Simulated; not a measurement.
# TmO4: one candidate of a structure search, part 2 of 3

The task: take a trial cell of TmO4 to zero force and stress.

DFT PBE, scalar-relativistic, plane waves, PAW; 4f electrons in the core of a trivalent norm-conserving potential.

## Step 3: Rough relaxation on the coarse mesh

The input, input.yaml:

```yaml
crystal:
  lattice:
    - [-2.01766494, 2.01766494, 4.01553622]
    - [2.01766494, -2.01766494, 4.01553622]
    - [2.01766494, 2.01766494, -4.01553622]
  atoms:
    - { symbol: Tm, position: [0.0, 0.0, 0.0] }
    - { symbol: O, position: [0.5, 0.0, 0.5] }
    - { symbol: O, position: [0.0, 0.5, 0.5] }
    - { symbol: O, position: [0.2277, 0.2277, 0.0] }
    - { symbol: O, position: [0.7723, 0.7723, 0.0] }
basis:
  ecutwfc: 690
kpoints:
  mp_grid: { grid: [6, 6, 6] }
hamiltonian:
  xc: pbe
  pseudopotentials:
    kind: paw
    paw: { Tm: "pseudopotentials/pbe/nc/lanthanide_3plus/Tm.nc.paw" }
scf:
  occupations: { method: gaussian, width: 0.1 }
  lower_state_search: "off"
output:
  forces: true
  stress: true
  eigenvalues: true
relax:
  adjacent_minimum: "off"
  f_tol: 0.04
  max_steps: 70
  cell: { stress_tol: 0.4 }
```

Command:

```bash
$ dft run input.yaml --threads 1 --pin off --max-ram 2560MiB --backend cpu --events-out ev --progress --plain --runs-dir out
```

The program printed:

```text
Warning: RAYON_NUM_THREADS=1 ignored (pool sized by the plan → 1); use --threads N
Tm: read from a norm-conserving record beside PAW files; such a site has no one-centre terms, and under a hybrid no exact exchange with its core (scaled_semilocal), whatever hamiltonian.pseudopotentials.frozen_core_exchange says
Engine: dft, x86_64-unknown-linux-gnu
Pseudopotentials: kind: paw
Pseudopotential: Tm, nc, valence charge 11, recommended cutoff 680.284656 eV (normal), <dir>
Pseudopotential: O, paw, valence charge 6, recommended cutoff 420 eV (normal), O.paw
Functional definition: PBE
  parameter kappa = 0.804
  parameter beta = 0.06672455060314922
  exchange = pbe_x(kappa = kappa, mu = beta*pi^2/3)
  correlation = pbe_c(beta = beta)
Crystal: 5 atoms, lattice volume = 65.389 Å³
Basis set: ecut = 690 eV, 2705 PW (Γ), exchange–correlation on 90×90×90 points (8 copies of the dense FFT grid, shifted against one another)
Bands: 23, of which v1, the nominal top of the filled ones, is band 18 counted from 1 (17 counted from 0)
Symmetry: 16 space group operations
Space group: I4/mmm (ITA 139), of the structure as read, at distance tolerance 4.0e-5 Å
k-points: 30 of 216
Non-local potential: Tm, projectors of the file, l = 0: 2, l = 1: 2, l = 2: 2, l = 3: 1
Non-local potential: O, projectors of the file, l = 0: 2, l = 1: 2, l = 2: 1
PAW form: soft (Blöchl's): semilocal exchange-correlation on the pseudo side does not see the compensation charge
PAW one-centre angular grid: O, 110 points (default); XC on 64 Gauss nodes
Initial density: superposition of atomic densities (chi_scale 0.1, normalization cell, long waves kept (reshape's long-wave potential 0.00 eV rms))
Initial wavefunctions: pseudopotential atomic-orbital guess
Functional: x = pbe(κ = 0.804, μ = 0.2195149727645171), c = pbe(β = 0.06672455060314922)
SCF iter   1: F=—  HF=-3510.195588 eV  |F-HF|=—  |Δ(HF+E_count)|=         —  Δρ=1.61e-1  dr2=2.70e1  ethr=3.10e-3  ⟨swp⟩=6.0  Hψ=3001  notcnv=0
preconditioner: auto → Kerker (q_TF=auto, 2.458 Å⁻¹)  [metal: Δε(μ)=0.020 eV  Ē_g=14.281 eV  σ=0.100 eV  W_gap=0.11  n_scr=14 (ndim 8)  ℏωp=26.4 eV  f_vac=0.000  D(μ)=7.19/eV (n_scr^D=104)]
SCF iter   2: F=—  HF=-3507.301306 eV  |F-HF|=—  |Δ(HF+E_count)|=    2.89e0  Δρ=7.15e-2  dr2=5.08e0  ethr=3.10e-3  ⟨swp⟩=3.4  Hψ=1581  notcnv=0  defer=6
SCF iter   3: F=—  HF=-3506.396128 eV  |F-HF|=—  |Δ(HF+E_count)|=   9.05e-1  Δρ=4.96e-2  dr2=1.48e0  ethr=3.10e-3  ⟨swp⟩=3.0  Hψ=1533  notcnv=0  defer=1
SCF iter   4: F=—  HF=-3506.269257 eV  |F-HF|=—  |Δ(HF+E_count)|=   1.27e-1  Δρ=1.10e-2  dr2=9.17e-2  ethr=3.10e-3  ⟨swp⟩=2.0  Hψ=938  notcnv=0  defer=5
SCF iter   5: F=—  HF=-3506.261867 eV  |F-HF|=—  |Δ(HF+E_count)|=   7.39e-3  Δρ=5.13e-3  dr2=1.91e-2  ethr=2.62e-4  ⟨swp⟩=3.0  Hψ=1264  notcnv=0  defer=4
SCF iter   6: F=—  HF=-3506.261494 eV  |F-HF|=—  |Δ(HF+E_count)|=   3.72e-4  Δρ=2.82e-3  dr2=5.44e-3  ethr=5.46e-5  ⟨swp⟩=2.7  Hψ=1035  notcnv=0  defer=4
SCF iter   7: F=—  HF=-3506.261883 eV  |F-HF|=—  |Δ(HF+E_count)|=   3.89e-4  Δρ=8.35e-4  dr2=3.95e-4  ethr=1.55e-5  ⟨swp⟩=2.8  Hψ=1127  notcnv=0  defer=4
SCF iter   8: F=—  HF=-3506.261935 eV  |F-HF|=—  |Δ(HF+E_count)|=   5.18e-5  Δρ=1.45e-4  dr2=1.16e-5  ethr=1.13e-6  ⟨swp⟩=2.4  Hψ=899  notcnv=0  defer=4
SCF iter   9: F=—  HF=-3506.261971 eV  |F-HF|=—  |Δ(HF+E_count)|=   3.55e-5  Δρ=4.95e-5  dr2=2.19e-6  ethr=3.32e-8  ⟨swp⟩=2.1  Hψ=1063  notcnv=0  defer=4
SCF iter  10: F=—  HF=-3506.261972 eV  |F-HF|=—  |Δ(HF+E_count)|=   1.62e-6  Δρ=2.26e-5  dr2=5.04e-7  ethr=6.25e-9  ⟨swp⟩=2.1  Hψ=903  notcnv=0  defer=4
SCF iter  11: F=-3506.261973 eV  HF=-3506.261973 eV  |F-HF|=1.13e-8  |Δ(HF+E_count)|=   1.30e-7  Δρ=4.80e-6  dr2=1.99e-8  ethr=2.86e-10  ⟨swp⟩=3.9  Hψ=2751  notcnv=0
the search or the solves at the SCF's close seem to have found levels that the self-consistency loop had missed (the run counts 1). By its estimate they hold under 1e-12 electrons; where the run keeps them, the occupations were computed again with them
SCF 1 converged in 11 iterations: F = -3506.261973 eV  dr2 = 1.99e-8
relax step   1: F+E_penalty+E_count = -3506.26197255 eV  Δ(F+E_penalty+E_count) = +0.000e0 eV  max|allowed force component| = 2.969e0 eV/Å  Δτ_max = 0.0000 Å  P = +23.849 GPa  Ω = 65.389 Å³  (11 SCF iters, dr2 threshold 1.00e-7 eV, accepted)
Crystal: 5 atoms, lattice volume = 71.986 Å³
Basis set: ecut = 690 eV, 2969 PW (Γ), exchange–correlation on 90×90×90 points (8 copies of the dense FFT grid, shifted against one another)
Initial density: handed on by an earlier stage of this run
Initial wavefunctions: those handed on with the density
SCF iter   1: F=—  HF=-3507.696844 eV  |F-HF|=—  |Δ(HF+E_count)|=         —  Δρ=1.15e-1  dr2=1.21e1  ethr=3.10e-3  ⟨swp⟩=8.5  Hψ=3641  notcnv=0
preconditioner: auto → LDOS  [metal: Δε(μ)=0.009 eV  Ē_g=13.781 eV  σ=0.100 eV  W_gap=0.05  n_scr=14 (ndim 8)  ℏωp=25.1 eV  f_vac=0.054  D(μ)=9.42/eV (n_scr^D=130)  β→1.0]
SCF iter   2: F=—  HF=-3507.368363 eV  |F-HF|=—  |Δ(HF+E_count)|=   3.28e-1  Δρ=6.90e-2  dr2=1.33e0  ethr=3.10e-3  ⟨swp⟩=2.3  Hψ=1162  notcnv=0  defer=3
SCF iter   3: F=—  HF=-3507.247854 eV  |F-HF|=—  |Δ(HF+E_count)|=   1.21e-1  Δρ=2.18e-2  dr2=9.39e-2  ethr=3.10e-3  ⟨swp⟩=1.6  Hψ=708  notcnv=0
SCF iter   4: F=—  HF=-3507.249502 eV  |F-HF|=—  |Δ(HF+E_count)|=   1.65e-3  Δρ=1.16e-2  dr2=1.25e-1  ethr=2.68e-4  ⟨swp⟩=1.6  Hψ=723  notcnv=0
SCF iter   5: F=—  HF=-3507.247386 eV  |F-HF|=—  |Δ(HF+E_count)|=   2.12e-3  Δρ=3.05e-3  dr2=3.04e-3  ethr=2.68e-4  ⟨swp⟩=1.0  Hψ=795  notcnv=0
SCF iter   6: F=—  HF=-3507.247200 eV  |F-HF|=—  |Δ(HF+E_count)|=   1.86e-4  Δρ=9.56e-4  dr2=5.22e-4  ethr=8.70e-6  ⟨swp⟩=1.0  Hψ=730  notcnv=0
SCF iter   7: F=—  HF=-3507.247202 eV  |F-HF|=—  |Δ(HF+E_count)|=   2.19e-6  Δρ=7.45e-4  dr2=2.81e-4  ethr=1.49e-6  ⟨swp⟩=2.7  Hψ=1212  notcnv=0
SCF iter   8: F=—  HF=-3507.247200 eV  |F-HF|=—  |Δ(HF+E_count)|=   2.37e-6  Δρ=2.13e-4  dr2=2.11e-5  ethr=8.02e-7  ⟨swp⟩=1.0  Hψ=698  notcnv=0
SCF iter   9: F=-3507.247196 eV  HF=-3507.247196 eV  |F-HF|=3.60e-7  |Δ(HF+E_count)|=   3.12e-6  Δρ=2.24e-5  dr2=4.07e-7  ethr=1.43e-9  ⟨swp⟩=4.8  Hψ=3116  notcnv=0
SCF 2 converged in 9 iterations: F = -3507.247196 eV  dr2 = 4.07e-7
relax step   2: F+E_penalty+E_count = -3507.24719612 eV  Δ(F+E_penalty+E_count) = -9.852e-1 eV  max|allowed force component| = 2.417e0 eV/Å  Δτ_max = 0.0740 Å  P = +10.393 GPa  Ω = 71.986 Å³  energy of the carried Pulay correction = -6.033e-3 eV  (9 SCF iters, dr2 threshold 5.00e-7 eV, accepted)
Crystal: 5 atoms, lattice volume = 74.350 Å³
Basis set: ecut = 690 eV, 3065 PW (Γ), exchange–correlation on 90×90×90 points (8 copies of the dense FFT grid, shifted against one another)
SCF iter   1: F=—  HF=-3508.311127 eV  |F-HF|=—  |Δ(HF+E_count)|=         —  Δρ=9.50e-2  dr2=7.41e0  ethr=3.10e-3  ⟨swp⟩=8.6  Hψ=3711  notcnv=0
preconditioner: auto → LDOS  [metal: Δε(μ)=0.035 eV  Ē_g=13.416 eV  σ=0.100 eV  W_gap=0.19  n_scr=14 (ndim 8)  ℏωp=24.7 eV  f_vac=0.031  D(μ)=10.10/eV (n_scr^D=154)  β→1.0]
SCF iter   2: F=—  HF=-3508.121518 eV  |F-HF|=—  |Δ(HF+E_count)|=   1.90e-1  Δρ=4.04e-2  dr2=6.15e-1  ethr=3.10e-3  ⟨swp⟩=2.0  Hψ=1037  notcnv=0
SCF iter   3: F=—  HF=-3508.088506 eV  |F-HF|=—  |Δ(HF+E_count)|=   3.30e-2  Δρ=2.69e-2  dr2=1.62e-1  ethr=1.76e-3  ⟨swp⟩=1.8  Hψ=743  notcnv=0
SCF iter   4: F=—  HF=-3508.063308 eV  |F-HF|=—  |Δ(HF+E_count)|=   2.52e-2  Δρ=4.09e-3  dr2=1.24e-2  ethr=4.62e-4  ⟨swp⟩=1.0  Hψ=835  notcnv=0
SCF iter   5: F=—  HF=-3508.063088 eV  |F-HF|=—  |Δ(HF+E_count)|=   2.19e-4  Δρ=1.14e-3  dr2=1.03e-3  ethr=3.53e-5  ⟨swp⟩=1.0  Hψ=730  notcnv=0
SCF iter   6: F=—  HF=-3508.063111 eV  |F-HF|=—  |Δ(HF+E_count)|=   2.24e-5  Δρ=1.19e-3  dr2=1.08e-3  ethr=2.93e-6  ⟨swp⟩=3.0  Hψ=1388  notcnv=0
SCF iter   7: F=—  HF=-3508.063051 eV  |F-HF|=—  |Δ(HF+E_count)|=   5.98e-5  Δρ=2.30e-4  dr2=3.43e-5  ethr=2.93e-6  ⟨swp⟩=1.0  Hψ=690  notcnv=0
SCF iter   8: F=—  HF=-3508.063075 eV  |F-HF|=—  |Δ(HF+E_count)|=   2.43e-5  Δρ=4.07e-5  dr2=1.07e-6  ethr=9.81e-8  ⟨swp⟩=1.0  Hψ=698  notcnv=0
SCF iter   9: F=-3508.063075 eV  HF=-3508.063075 eV  |F-HF|=2.63e-8  |Δ(HF+E_count)|=   5.27e-8  Δρ=8.04e-6  dr2=5.06e-8  ethr=1.43e-9  ⟨swp⟩=5.3  Hψ=2645  notcnv=0
SCF 3 converged in 9 iterations: F = -3508.063075 eV  dr2 = 5.06e-8
relax step   3: F+E_penalty+E_count = -3508.06307535 eV  Δ(F+E_penalty+E_count) = -8.159e-1 eV  max|allowed force component| = 2.025e0 eV/Å  Δτ_max = 0.1945 Å  P = +1.519 GPa  Ω = 74.350 Å³  energy of the carried Pulay correction = -8.057e-3 eV  (9 SCF iters, dr2 threshold 5.00e-7 eV, accepted)
[... from here on, the SCF cycles and remarks between the steps are left out ...]
relax step   4: F+E_penalty+E_count = -3508.70114950 eV  Δ(F+E_penalty+E_count) = -6.381e-1 eV  max|allowed force component| = 1.685e0 eV/Å  Δτ_max = 0.1945 Å  P = -3.379 GPa  Ω = 72.881 Å³  energy of the carried Pulay correction = -6.807e-3 eV  (7 SCF iters, dr2 threshold 5.00e-7 eV, accepted)
relax step   5: F+E_penalty+E_count = -3509.31730124 eV  Δ(F+E_penalty+E_count) = -6.162e-1 eV  max|allowed force component| = 1.238e0 eV/Å  Δτ_max = 0.1944 Å  P = -4.762 GPa  Ω = 68.919 Å³  energy of the carried Pulay correction = -3.302e-3 eV  (7 SCF iters, dr2 threshold 5.00e-7 eV, accepted)
relax step   6: F+E_penalty+E_count = -3509.77798199 eV  Δ(F+E_penalty+E_count) = -4.607e-1 eV  max|allowed force component| = 7.080e-1 eV/Å  Δτ_max = 0.1944 Å  P = -2.307 GPa  Ω = 63.772 Å³  energy of the carried Pulay correction = +1.572e-3 eV  (8 SCF iters, dr2 threshold 5.00e-7 eV, accepted)
relax step   7: F+E_penalty+E_count = -3510.12866346 eV  Δ(F+E_penalty+E_count) = -3.507e-1 eV  max|allowed force component| = 1.596e0 eV/Å  Δτ_max = 0.1723 Å  P = +0.585 GPa  Ω = 59.764 Å³  energy of the carried Pulay correction = +5.645e-3 eV  (9 SCF iters, dr2 threshold 5.00e-7 eV, accepted)
relax step   8: F+E_penalty+E_count = -3511.29345491 eV  Δ(F+E_penalty+E_count) = -1.165e0 eV  max|allowed force component| = 3.079e0 eV/Å  Δτ_max = 0.1828 Å  P = +4.000 GPa  Ω = 56.652 Å³  energy of the carried Pulay correction = +8.994e-3 eV  (7 SCF iters, dr2 threshold 5.00e-7 eV, accepted)
relax step   9: F+E_penalty+E_count = -3510.83757500 eV  Δ(F+E_penalty+E_count) = +4.559e-1 eV  max|allowed force component| = 9.948e0 eV/Å  Δτ_max = 0.1947 Å  P = +26.070 GPa  Ω = 54.301 Å³  energy of the carried Pulay correction = +1.164e-2 eV  (9 SCF iters, dr2 threshold 5.00e-7 eV, rejected (line search))
relax step  10: F+E_penalty+E_count = -3511.60279353 eV  Δ(F+E_penalty+E_count) = -3.093e-1 eV  max|allowed force component| = 2.363e0 eV/Å  Δτ_max = 0.0514 Å  P = -0.029 GPa  Ω = 58.644 Å³  energy of the carried Pulay correction = +6.831e-3 eV  (10 SCF iters, accepted)
relax step  11: F+E_penalty+E_count = -3511.74730622 eV  Δ(F+E_penalty+E_count) = -1.445e-1 eV  max|allowed force component| = 2.974e-1 eV/Å  Δτ_max = 0.0902 Å  P = -1.643 GPa  Ω = 61.810 Å³  energy of the carried Pulay correction = +3.534e-3 eV  (7 SCF iters, dr2 threshold 5.00e-7 eV, accepted)
relax step  12: F+E_penalty+E_count = -3511.75468137 eV  Δ(F+E_penalty+E_count) = -7.375e-3 eV  max|allowed force component| = 2.915e-2 eV/Å  Δτ_max = 0.0048 Å  P = +0.364 GPa  Ω = 60.620 Å³  energy of the carried Pulay correction = +4.754e-3 eV  (6 SCF iters, dr2 threshold 5.00e-7 eV, accepted)
relax step  13: F+E_penalty+E_count = -3511.75477006 eV  Δ(F+E_penalty+E_count) = -8.868e-5 eV  max|allowed force component| = 7.399e-3 eV/Å  Δτ_max = 0.0008 Å  P = -0.031 GPa  Ω = 60.762 Å³  energy of the carried Pulay correction = +4.607e-3 eV  (6 SCF iters, dr2 threshold 5.00e-7 eV, accepted)
relax step  14: F+E_penalty+E_count = -3511.77926909 eV  Δ(F+E_penalty+E_count) = -2.450e-2 eV  max|allowed force component| = 2.819e-3 eV/Å  Δτ_max = 0.0000 Å  P = +0.430 GPa  Ω = 60.762 Å³  stress off target by 6.74e-1 GPa  SCF on the basis re-selected at this cell (its energy is not comparable with the rows above)  (6 SCF iters)
relax step  15: F+E_penalty+E_count = -3511.77966515 eV  Δ(F+E_penalty+E_count) = -3.961e-4 eV  max|allowed force component| = 1.526e-3 eV/Å  Δτ_max = 0.0005 Å  P = +0.022 GPa  Ω = 60.924 Å³  energy of the carried Pulay correction = -1.648e-4 eV  (6 SCF iters, dr2 threshold 5.00e-7 eV, accepted)
iter 1 solved again at ethr=1.58e-7 eV; its pass at ethr=3.10e-3 eV (dr2=5.52e-5 eV) is discarded
SCF iter   1: F=—  HF=-3511.779806 eV  |F-HF|=—  |Δ(HF+E_count)|=         —  Δρ=3.08e-5  dr2=1.70e-8  ethr=1.58e-7  ⟨swp⟩=2.8  Hψ=4491  notcnv=0
eigensolver tolerance schedule: the retry pair's looser diagonalisation over-reported the residual by 3254.21 of it (diagonalisation noise at 0.20 of the residual, at the tolerance the schedule requests for it); recorded, not acted on — ethr = c·dr2/N_el stays at c = 1.0e-1
preconditioner: auto → Kerker (q_TF=auto, 2.488 Å⁻¹)  [metal: Δε(μ)=0.021 eV  Ē_g=15.003 eV  σ=0.100 eV  W_gap=0.12  n_scr=14 (ndim 8)  ℏωp=27.3 eV  f_vac=0.000  D(μ)=5.39/eV (n_scr^D=62)]
SCF iter   2: F=—  HF=-3511.779814 eV  |F-HF|=—  |Δ(HF+E_count)|=   8.54e-6  Δρ=1.58e-5  dr2=6.63e-9  ethr=4.85e-11  ⟨swp⟩=3.1  Hψ=1491  notcnv=0
iter 3 did not close the SCF: its close was put off for the readings that it lacked (scf_convergence_deferred on its scf_iter line)
SCF iter   3: F=-3511.779817 eV  HF=-3511.779817 eV  |F-HF|=8.37e-11  |Δ(HF+E_count)|=   2.62e-6  Δρ=9.97e-7  dr2=6.37e-10  ethr=1.90e-11  ⟨swp⟩=2.5  Hψ=1203  notcnv=0
iter 4 did not close the SCF: its close was put off for the readings that it lacked (scf_convergence_deferred on its scf_iter line)
SCF iter   4: F=-3511.779817 eV  HF=-3511.779817 eV  |F-HF|=4.14e-9  |Δ(HF+E_count)|=   3.94e-9  Δρ=7.99e-7  dr2=1.76e-10  ethr=1.82e-12  ⟨swp⟩=2.0  Hψ=1032  notcnv=0
iter 5 did not close the SCF: its close was put off for the readings that it lacked (scf_convergence_deferred on its scf_iter line)
SCF iter   5: F=-3511.779817 eV  HF=-3511.779817 eV  |F-HF|=1.59e-11  |Δ(HF+E_count)|=   4.15e-9  Δρ=1.31e-7  dr2=1.02e-11  ethr=1.00e-12  ⟨swp⟩=2.3  Hψ=864  notcnv=0
SCF iter   6: F=-3511.779817 eV  HF=-3511.779817 eV  |F-HF|=0.00e0  |Δ(HF+E_count)|=  1.68e-11  Δρ=5.32e-8  dr2=1.14e-12  ethr=1.00e-12  ⟨swp⟩=1.6  Hψ=1579  notcnv=0
SCF 16 converged in 6 iterations: F = -3511.779817 eV  dr2 = 1.14e-12
relax step  16: F+E_penalty+E_count = -3511.77981678 eV  Δ(F+E_penalty+E_count) = -1.516e-4 eV  max|allowed force component| = 1.500e-3 eV/Å  Δτ_max = 0.0000 Å  P = +0.027 GPa  Ω = 60.924 Å³  stress off target by 4.37e-2 GPa  SCF on the basis re-selected at this cell (its energy is not comparable with the rows above)  (6 SCF iters)
basis re-selected at this cell: Δ(F+E_penalty+E_count) = -1.516e-4 eV, ΔP = +0.005 GPa vs the last step (what re-selecting the basis moved, of the pressure what is left beyond the Pulay correction that the steps carried, after the strain that the cell walked since its last selection, with what the two solves' SCF thresholds leave and, on support functions, any second-order correction that the steps lacked; it is no measure of the basis error at this ecutwfc). This SCF's stress stands 4.37e-2 GPa from its target on what of the cell is left free (relax.cell.stress_tol is 4.00e-1 GPa) and its largest allowed force component is 1.50e-3 eV/Å (relax.f_tol is 4.00e-2 eV/Å): within both
SCF converged after 6 iterations
Free energy (F): -3511.779817 eV
Harris-Foulkes:  -3511.779817 eV  (|F-HF|=0.00e0)
Internal energy: -3511.752882 eV  (E = F + TS)
E sigma→0 (E₀):  -3511.766349 eV
Entropy (-TS):   -0.026935 eV (-5.387 meV/atom)
Fermi energy:    6.831680 eV
--- Per-component energies (eV) ---
  E_band       = -211.575678
  E_kinetic    = 999.315386
  E_local      = -1936.745399  (includes V_loc(G=0)·N_el)
  E_nonlocal   = 177.370009
  E_hartree    = 634.222139
  E_xc         = -607.261678
  E_vxc        = -580.668034  (∫ρ·V_xc dr)
  E_paw        = -629.392668  (= ΣΔE_a)
  E_vpaw       = -139.293001  (= ΣTr[D̂ρ^β])
  E_aug_tail   = 0.001083  (compensation charges beyond the density's cutoff)
  E_ewald      = -2149.261754
  E_smearing   = -0.026935  (= −TS)
  E_closure    = -0.000000  (closes the sum)
  Σ components = -3511.779817   (vs F -3511.779817, Δ=0.00e0)
--- Forces (eV/Å), atoms counted from 1 ---
  atom   1  Tm    -0.00000000     0.00000000     0.00000000
  atom   2  O      0.00000000     0.00000000    -0.00000000
  atom   3  O      0.00000000     0.00000000    -0.00000000
  atom   4  O      0.00000000    -0.00000000     0.00150019
  atom   5  O      0.00000000    -0.00000000    -0.00150019
  max |Σ_I F_I| component: 1.04e-17 eV/Å
--- Stress (GPa, compression-positive) ---
        0.043652       0.000000       0.000000
        0.000000       0.043652      -0.000000
       -0.000000       0.000000      -0.006037
  P = ⅓ Tr σ = 0.0271 GPa (0.271 kbar)
--- Band table (eV; the first three rows and the last of 30) ---
  k-point 0: bands = ["-44.1685", "-18.3448", "-17.2596", "-16.8865", "-16.8865", "-9.5082", "-9.2177", "-7.7714", "-1.5519", "-0.0840", "-0.0840", "5.0048", "5.5963", "5.5963", "5.7885", "5.7885", "6.4295", "7.1150", "7.1150", "11.4115", "12.2276", "12.2276", "13.0058"]
  k-point 1: bands = ["-44.1680", "-18.3459", "-17.2655", "-16.9298", "-16.9194", "-9.3909", "-9.0994", "-7.7807", "-1.5293", "0.0738", "0.1461", "4.1993", "5.1023", "5.2208", "5.7168", "6.4203", "6.4652", "6.5565", "6.8967", "12.1639", "12.4456", "12.4896", "13.3854"]
  k-point 2: bands = ["-44.1669", "-18.3188", "-17.2776", "-17.0279", "-17.0142", "-9.1169", "-8.8569", "-7.7974", "-1.4869", "0.5141", "0.6694", "3.4729", "3.9082", "4.2313", "5.4468", "5.6853", "6.4134", "6.8403", "7.1572", "13.0776", "13.1453", "13.6430", "14.0971"]
  k-point 29: bands = ["-44.1668", "-18.3133", "-17.3218", "-16.9092", "-16.9092", "-9.4644", "-9.2403", "-7.8865", "-1.2772", "-0.3078", "-0.3078", "4.6823", "5.8053", "5.8053", "6.4152", "6.4152", "6.5571", "7.1401", "7.1401", "12.3395", "12.8523", "12.8523", "14.1772"]
--- Relaxed structure (14 steps of the walk, 13 accepted, 2 SCFs on fresh bases) ---
  F+E_penalty+E_count = -3511.77981678 eV   max|allowed force component| = 1.500e-3 eV/Å   (the final SCF, on the basis selected at the relaxed cell)
  cell:  # Å, volume = 60.9238 Å³
    - [-2.2428651250114973, 2.2428651250114973, 3.0277539077002933]
    - [2.2428651250114973, -2.2428651250114973, 3.0277539077002933]
    - [2.2428651250114973, 2.2428651250114973, -3.0277539077002933]
  atoms:
    - { symbol: Tm, position: [-1.0368070699021953e-18, -1.0368070699021968e-18, -1.621831701132035e-33] }
    - { symbol: O, position: [0.5, -1.036807069902195e-18, 0.5] }
    - { symbol: O, position: [-1.0368070699021959e-18, 0.5, 0.5] }
    - { symbol: O, position: [0.39487530657272807, 0.39487530657272807, 1.2316073483106532e-33] }
    - { symbol: O, position: [0.6051246934272722, 0.6051246934272722, 1.3978857033675208e-33] }
```

Wall time 1.7 min (1 thread of Intel Xeon at 2.70GHz, shared host); peak memory 0.44 GiB.

Step by step:

| step | energy from step 1 (eV/cell) | largest force component (eV/Å) | pressure (GPa) | volume (Å³) |
| --- | --- | --- | --- | --- |
| 1 | 0.0000 | 2.9688 | 23.85 | 65.39 |
| 2 | -0.9852 | 2.4167 | 10.39 | 71.99 |
| 3 | -1.8011 | 2.0247 | 1.52 | 74.35 |
| 4 | -2.4392 | 1.6855 | -3.38 | 72.88 |
| 5 | -3.0553 | 1.2382 | -4.76 | 68.92 |
| 6 | -3.5160 | 0.7080 | -2.31 | 63.77 |
| 7 | -3.8667 | 1.5965 | 0.59 | 59.76 |
| 8 | -5.0315 | 3.0785 | 4.00 | 56.65 |
| 9 | -4.5756 | 9.9475 | 26.07 | 54.30 |
| 10 | -5.3408 | 2.3631 | -0.03 | 58.64 |
| 11 | -5.4853 | 0.2974 | -1.64 | 61.81 |
| 12 | -5.4927 | 0.0292 | 0.36 | 60.62 |
| 13 | -5.4928 | 0.0074 | -0.03 | 60.76 |
| 14 | -5.5173 | 0.0028 | 0.43 | 60.76 |
| 15 | -5.5177 | 0.0015 | 0.02 | 60.92 |
| 16 | -5.5178 | 0.0015 | 0.03 | 60.92 |

Step 1 is the start. Steps 14, 16 each repeat the geometry before them on a plane-wave basis chosen anew, so the energy can jump there without any move. Step 9 was tried and not accepted.

Lengths and angles in the start's conventional setting:

|  | before | after | change |
| --- | --- | --- | --- |
| a (Å) | 4.035 | 4.486 | +11.2 % |
| b (Å) | 4.035 | 4.486 | +11.2 % |
| c (Å) | 8.031 | 6.056 | -24.6 % |
| volume (Å³/atom) | 13.08 | 12.18 | -6.8 % |
| shortest distance (Å) | 1.829 | 1.273 | -30.4 % |
| space group (0.01 Å) | I4/mmm | I4/mmm | same |

The run keeps the 16 symmetry operations of the start, so it could not have lowered the symmetry.

[end of part 2 of 3]
